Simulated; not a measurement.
A first try at vertical spin-state energies of CH3Cl2ISi, SMILES C[Si](Cl)(Cl)I, using the program's Python interface.

The script, `ch3cl2isi_spin.py`:
```python
"""Gap between spin states of CH3Cl2ISi at one geometry."""

import dft as az


def main() -> None:
    geometry_ang = [
        ("C", [-0.679, -0.3417, 0.7206]),
        ("Si", [0.5282, 0.1544, -0.5505]),
        ("Cl", [2.2303, -0.8817, -0.2416]),
        ("Cl", [-0.0267, -0.38, -2.4194]),
        ("I", [0.9823, 2.5483, -0.5116]),
        ("H", [-0.9382, -1.3552, 0.6931]),
        ("H", [-1.6484, 0.2253, 0.5396]),
        ("H", [-0.3564, -0.0266, 1.714]),
    ]
    system = az.Crystal.molecule()
    for symbol, xyz in geometry_ang:
        system = system.atom(symbol, xyz)

    setup = (
        system.calculation()
        .basis(gaussian="def2-SVP")
        .functional("pbe0")
        .kpoints(2, 2, 2)
    )
    found = {}
    for unpaired in [0, 2]:
        rep = setup.spin("collinear", total=unpaired).run(threads=1).report
        s = unpaired / 2
        found[unpaired] = rep["free_energy_ev"]
        print(f"2S+1 = {unpaired + 1}: E = {found[unpaired]:.5f} eV, <S^2> = {abs(rep['mean_field']['state']['spin_squared']):.3f} (pure state {s * (s + 1):.2f})")
    lowest = min(found, key=found.get)
    for unpaired, e in found.items():
        print(f"multiplicity {unpaired + 1}: {(e - found[lowest]):.3f} eV above the lowest")


if __name__ == "__main__":
    main()
```

```console
$ python ch3cl2isi_spin.py
Traceback (most recent call last):
  File "ch3cl2isi_spin.py", line 39, in <module>
    main()
    ~~~~^^
  File "ch3cl2isi_spin.py", line 29, in main
    rep = setup.spin("collinear", total=unpaired).run(threads=1).report
          ~~~~~~~~~~~~~~~~~~~~~~~~~~~~~~~~~~~~~~~~~~~^^^^^^^^^^^
  ...
dft.RefusalError: invalid value for `basis.gaussian`: such a run doesn't read kpoints; remove what it names
```
(Library frames cut from the traceback.)

What is wrong, and how is it mended?

The fault: a molecule in a Gaussian basis takes no k-points. The correction:

```diff
--- before
+++ after
@@ -24,3 +24,2 @@
         .functional("pbe0")
-        .kpoints(2, 2, 2)
     )
```

With that change:

`python ch3cl2isi_spin.py` gives:
```text
2S+1 = 1: E = -42090.34057 eV, <S^2> = 0.000 (pure state 0.00)
2S+1 = 3: E = -42084.80187 eV, <S^2> = 2.003 (pure state 2.00)
multiplicity 1: 0.000 eV above the lowest
multiplicity 3: 5.539 eV above the lowest
```

Caveats:
- Total energies depend on the basis set; only differences at equal settings carry meaning.
- The geometry is a force-field or estimated start, not a minimum of this method, and the basis set is short of its limit. All parts are taken at fixed geometry, without zero-point energy.
- def2 sets replace the cores of elements past krypton by effective core potentials.
- Spin-orbit coupling, which mixes and shifts the spin states of heavy atoms, is left out.
- The whole script took 41 s on 1 thread of Arm Neoverse V2, with other jobs on the host, peak memory 0.52 GiB.
